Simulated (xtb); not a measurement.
**WNH3O3 (SMILES [NH2][W](=[O])(=[O])[OH]): GFN1-xTB**

We compute energy and gradient of WNH3O3. 

The calculation is run with xtb 6.7.1.

2 further runs of the same task are left out: 2 set aside as unsound or not needed.

## 1. The molecule

The species is WNH3O3 (8 atoms), meant as a singlet with charge 0. As SMILES, `[NH2][W](=[O])(=[O])[OH]`. The shape comes from GFN2-xTB, which is rough for such elements, and wasn't checked as a minimum. This is one conformer, not always the lowest.

Bond lengths: N1–W2 2.003 Å, W2–O3 1.693 Å, W2–O4 1.693 Å, W2–O5 1.866 Å, N1–H6 1.026 Å, N1–H7 1.026 Å, O5–H8 0.966 Å. Angles: N1–W2–O3 105.6°, N1–W2–O4 105.5°, N1–W2–O5 109.5°, O3–W2–O4 113.5°, O3–W2–O5 111.1°, O4–W2–O5 111.3°, W2–N1–H6 125.1°, W2–N1–H7 125.0°, W2–O5–H8 164.9°, H6–N1–H7 106.4°.

## 2. Energy and forces at GFN1-xTB

The input, input.xyz:

```xyz
8

N      0.16268     1.45186    -0.17903
W      0.26076    -0.54897    -0.17506
O      1.77509    -0.92780     0.47911
O      0.08928    -1.01295    -1.79374
O     -1.11698    -1.23905     0.87677
H      0.76144     2.07207     0.37657
H     -0.21144     2.02153    -0.94622
H     -1.72084    -1.81669     1.36161
```

Command:

```console
$ xtb input.xyz --grad --json --gfn 1 --uhf 0 > run.log
```

The log of the run:

```text
* xtb version 6.7.1
   ID    Z sym.   atoms
    1    7 N      1
    2   74 W      2
    3    8 O      3-5
    4    1 H      6-8

           -------------------------------------------------
          |                Calculation Setup                |
           -------------------------------------------------

          program call               : xtb input.xyz --grad --json --gfn 1 --uhf 0
          coordinate file            : input.xyz
          omp threads                :                     1

           -------------------------------------------------
          |                 G F N 1 - x T B                 |
           -------------------------------------------------

      * Hamiltonian:
        H0-scaling (s, p, d)           1.850000    2.250000    2.000000
        zeta-weighting                 0.000000
      * Dispersion:
        s8                             2.400000
        a1                             0.630000
        a2                             5.000000
        s9                             0.000000
      * Repulsion:
        kExp                           1.500000
        rExp                           1.000000
      * Coulomb:
        alpha                          2.000000
        third order                    atomic
        anisotropic                    false
      * Halogen bond correction:
        rad-scale                      1.300000
        damping                        0.440000

          ...................................................
          :                      SETUP                      :
          :.................................................:
          :  # basis functions                  32          :
          :  # atomic orbitals                  31          :
          :  # shells                           17          :
          :  # electrons                        32          :
          :  # halogen bonds                     0          :
          :  max. iterations                   250          :
          :  Hamiltonian                  GFN1-xTB          :
          :  restarted?                      false          :
          :  GBSA solvation                  false          :
          :  PC potential                    false          :
          :  electronic temp.          300.0000000     K    :
          :  accuracy                    1.0000000          :
          :  -> integral cutoff          0.2500000E+02      :
          :  -> integral neglect         0.1000000E-07      :
          :  -> SCF convergence          0.1000000E-05 Eh   :
          :  -> wf. convergence          0.2000000E-04 e    :
          :  Broyden damping             0.4000000          :
          :  net charge                          0          :
          :  unpaired electrons                  0          :
          ...................................................

 iter      E             dE          RMSdq      gap      omega  full diag
   1    -21.4631763 -0.214632E+02  0.914E+00    5.29       0.0  T
   2    -21.5204014 -0.572250E-01  0.464E+00    5.26       1.0  T
   3    -21.5219905 -0.158912E-02  0.190E+00    4.85       1.0  T
   4    -21.5229541 -0.963652E-03  0.411E-01    4.97       1.0  T
   5    -21.5234815 -0.527355E-03  0.331E-02    4.95       1.1  T
   6    -21.5234825 -0.978857E-06  0.255E-02    4.96       1.4  T
   7    -21.5234861 -0.360540E-05  0.376E-04    4.95      94.1  T
   8    -21.5234861 -0.363318E-09  0.140E-04    4.95     252.4  T
   9    -21.5234861 -0.975788E-10  0.605E-05    4.95     584.0  T

   *** convergence criteria satisfied after 9 iterations ***

         #    Occupation            Energy/Eh            Energy/eV
      -------------------------------------------------------------
         1        2.0000           -0.7565771             -20.5875
       ...           ...                  ...                  ...
        10        2.0000           -0.4849391             -13.1959
        11        2.0000           -0.4793186             -13.0429
        12        2.0000           -0.4683216             -12.7437
        13        2.0000           -0.4665284             -12.6949
        14        2.0000           -0.4645654             -12.6415
        15        2.0000           -0.4426422             -12.0449
        16        2.0000           -0.4034877             -10.9795 (HOMO)
        17                         -0.2214036              -6.0247 (LUMO)
        18                         -0.2100165              -5.7148
        19                         -0.1535823              -4.1792
        20                         -0.1162173              -3.1624
        21                         -0.1069705              -2.9108
       ...                                ...                  ...
        31                          0.7687514              20.9188
      -------------------------------------------------------------
                  HL-Gap            0.1820842 Eh            4.9548 eV
             Fermi-level           -0.3124456 Eh           -8.5021 eV

 SCC (total)                   0 d,  0 h,  0 min,  0.008 sec
 SCC setup                      ...        0 min,  0.000 sec (  1.047%)
 Dispersion                     ...        0 min,  0.000 sec (  0.446%)
 classical contributions        ...        0 min,  0.000 sec (  0.268%)
 integral evaluation            ...        0 min,  0.002 sec ( 24.064%)
 iterations                     ...        0 min,  0.002 sec ( 28.759%)
 molecular gradient             ...        0 min,  0.004 sec ( 43.364%)
 printout                       ...        0 min,  0.000 sec (  1.916%)

         :::::::::::::::::::::::::::::::::::::::::::::::::::::
         ::                     SUMMARY                     ::
         :::::::::::::::::::::::::::::::::::::::::::::::::::::
         :: total energy             -21.384327638497 Eh    ::
         :: gradient norm              0.057774403913 Eh/a0 ::
         :: HOMO-LUMO gap              4.954763168843 eV    ::
         ::.................................................::
         :: SCC energy               -21.523486070969 Eh    ::
         :: -> electrostatic           0.262649532226 Eh    ::
         :: repulsion energy           0.141520735302 Eh    ::
         :: dispersion energy         -0.002362302829 Eh    ::
         :: halogen bond corr.         0.000000000000 Eh    ::
         :: add. restraining           0.000000000000 Eh    ::
         :: total charge               0.000000000000 e     ::
         :::::::::::::::::::::::::::::::::::::::::::::::::::::

           -------------------------------------------------
          |                Property Printout                |
           -------------------------------------------------

    * Orbital Energies and Occupations

         #    Occupation            Energy/Eh            Energy/eV
      -------------------------------------------------------------
         1        2.0000           -0.7565771             -20.5875
       ...           ...                  ...                  ...
         4        2.0000           -0.6828958             -18.5825
         5        2.0000           -0.5945230             -16.1778
         6        2.0000           -0.5351013             -14.5608
         7        2.0000           -0.5247134             -14.2782
         8        2.0000           -0.5204919             -14.1633
         9        2.0000           -0.4993141             -13.5870
        10        2.0000           -0.4849391             -13.1959
        11        2.0000           -0.4793186             -13.0429
        12        2.0000           -0.4683216             -12.7437
        13        2.0000           -0.4665284             -12.6949
        14        2.0000           -0.4645654             -12.6415
        15        2.0000           -0.4426422             -12.0449
        16        2.0000           -0.4034877             -10.9795 (HOMO)
        17                         -0.2214036              -6.0247 (LUMO)
        18                         -0.2100165              -5.7148
        19                         -0.1535823              -4.1792
        20                         -0.1162173              -3.1624
        21                         -0.1069705              -2.9108
        22                         -0.1016788              -2.7668
        23                         -0.0841674              -2.2903
        24                         -0.0346656              -0.9433
        25                          0.2399058               6.5282
        26                          0.3313595               9.0167
        27                          0.3992272              10.8635
       ...                                ...                  ...
        31                          0.7687514              20.9188
      -------------------------------------------------------------
                  HL-Gap            0.1820842 Eh            4.9548 eV
             Fermi-level           -0.3124456 Eh           -8.5021 eV

  Mulliken/CM5 charges         n(s)   n(p)   n(d)
     1N    -0.71788 -1.25145   1.498  4.220  0.000
     2W     2.16291  2.98337   0.357  0.794  2.687
     3O    -0.74461 -0.98761   1.741  5.004  0.000
     4O    -0.74468 -0.98765   1.740  5.004  0.000
     5O    -0.75977 -1.08233   1.687  5.072  0.000
     6H     0.21589  0.39408   0.784  0.000  0.000
     7H     0.21588  0.39381   0.784  0.000  0.000
     8H     0.37226  0.53779   0.628  0.000  0.000

Wiberg/Mayer (AO) data.
largest (>0.10) Wiberg bond orders for each atom

 ---------------------------------------------------------------------------
     #   Z sym  total        # sym  WBO       # sym  WBO       # sym  WBO
 ---------------------------------------------------------------------------
     1   7 N    2.965 --     2 W    1.040     6 H    0.910     7 H    0.910
     2  74 W    5.857 --     3 O    1.886     4 O    1.886     1 N    1.040
                             5 O    0.952
     3   8 O    2.074 --     2 W    1.886     4 O    0.102
     4   8 O    2.074 --     2 W    1.886     3 O    0.102
     5   8 O    1.900 --     2 W    0.952     8 H    0.825
     6   1 H    0.956 --     1 N    0.910
     7   1 H    0.956 --     1 N    0.910
     8   1 H    0.863 --     5 O    0.825
 ---------------------------------------------------------------------------

Topologies differ in total number of bonds
Writing topology from bond orders to xtbtopo.mol

 dipole moment from electron density (au)
     X       Y       Z
  -1.7570   1.1019   1.2748  total (Debye):    6.188

           -------------------------------------------------
          | TOTAL ENERGY              -21.384327638497 Eh   |
          | GRADIENT NORM               0.057774403913 Eh/α |
          | HOMO-LUMO GAP               4.954763168843 eV   |
           -------------------------------------------------

------------------------------------------------------------------------
------------------------------------------------------------------------
 total:
 * wall-time:     0 d,  0 h,  0 min,  0.016 sec
 *  cpu-time:     0 d,  0 h,  0 min,  0.016 sec
 * ratio c/w:     1.000 speedup
 SCF:
 * wall-time:     0 d,  0 h,  0 min,  0.008 sec
 *  cpu-time:     0 d,  0 h,  0 min,  0.008 sec
 * ratio c/w:     1.000 speedup
```

Standard error:

```text
normal termination of xtb
```

Run time: 0.043 s. Hardware: 1 thread of Intel Xeon Platinum 8259CL at 2.50GHz (Skylake/Cascade Lake), shared host.

## 3. Outcome

Level: GFN1-xTB.

| quantity | value |
| --- | --- |
| total energy | -21.38433 Eh |
| dipole moment | 6.19 D |
| HOMO energy | -10.98 eV |
| LUMO energy | -6.02 eV |
| HOMO–LUMO gap | 4.95 eV |
| dispersion energy | -6.20 kJ/mol |
| largest force on an atom | 2.194 eV/Å |

What this shows: Mulliken charges run from -0.76 on O5 to +2.16 on W2. The largest force is 2.19 eV/Å: the shape isn't a stationary point for this species at this level.
